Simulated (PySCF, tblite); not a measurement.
# CH6GeNOSi radical: geometry, infrared bands and EPR parameters

Aim: predict the infrared bands and EPR parameters of CH6GeNOSi radical (`O=CN[SiH][GeH3]`).

Computed with tblite 0.8.0 and PySCF 2.14.0, with density-fitted response routines of our own, on a single molecule in the gas phase. Atoms are numbered from 0 throughout.

## Step 1: The molecule as given

11 atoms, charge 0, multiplicity 2; geometry from: force field or distance geometry start.

Bonds of the start (Å): O0–C1 1.27, C1–N2 1.41, N2–Si3 1.80, Si3–Ge4 2.32, C1–H5 1.08, N2–H6 1.05, Si3–H7 1.46, Ge4–H8 1.55, Ge4–H9 1.55, Ge4–H10 1.55.

## Step 2: Geometry optimisation with GFN2-xTB

Job settings and geometry (Å):

```
{"job": {"kind": "relax", "xc": "GFN2-xTB", "basis": "xTB"}, "charge": 0, "multiplicity": 2}
O      1.512900    -1.531200     0.746500
C      1.780200    -0.991500    -0.369200
N      1.265700     0.279400    -0.713700
Si     0.160000     1.221100     0.349000
Ge    -1.803900     0.028900     0.681000
H      2.433200    -1.516300    -1.050300
H      1.524700     0.707000    -1.637700
H     -0.146700     2.511400    -0.263700
H     -2.477700    -0.213100    -0.697200
H     -2.757700     0.841800     1.593800
H     -1.485200    -1.334800     1.335400
```

On the command line:

```
$ OMP_NUM_THREADS=1 python probes_run.py task.json out
```

This one command runs all jobs of the session in turn.

**Question.** This job is followed by: GFN2-xTB harmonic vibrations, gas phase; UKS B3LYP, def2-TZVP-core on Ge, pcH-1 on C H N O Si, non-relativistic, mean-field spin-orbit, GIAO. What will the session give for the following? strongest single infrared mode (GFN2-xTB); zero-point energy (GFN2-xTB); g(iso) (B3LYP); ⟨S²⟩; largest a(iso) (averaged by class); potential on the surface of density 0.002 e/bohr³, 1st and 99th percentile.

As calculated:

| quantity | value |
| --- | --- |
| strongest single infrared mode (GFN2-xTB) | 2143 cm⁻¹, 416 km/mol |
| zero-point energy (GFN2-xTB) | 40.7 kcal/mol |
| g(iso) (B3LYP) | 2.00356 |
| ⟨S²⟩ | 0.752 (exact 0.75) |
| largest a(iso) (averaged by class) | 29Si on Si3, -463.7 MHz |
| potential on the surface of density 0.002 e/bohr³, 1st and 99th percentile | -1.62 V and 2.35 V |

**Reading.** Over 100 steps the energy fell by 0.783 eV; of the close pairs, C1–N2 changed most, 1.414 to 1.336 Å. No mode is imaginary among the 27: a minimum at this level. The strongest single mode, at 2143 cm⁻¹, moves mainly H7. Unscaled tight-binding wavenumbers are off by several per cent, some by more. Its intensities can rank the bands wrongly. Si3 carries the largest spin population, 0.85 e. The isotropic g lies 1.2 ppt above the free-electron value. The hyperfine terms hold no scalar relativity, which the heavier nuclei need. These values are for one conformer; the search (at its own cheap level) found 2 more, at 0.00, 6.19 kcal/mol (those within 0.05 may be mirror or relabelled copies), and measured spectra average over such forms.

Wall-clock times with 11 atoms in the input: PySCF, 1.8 min, on one thread of Arm Neoverse V2. The times give a sense of scale. The hosts were shared with other jobs, which can slow a run.
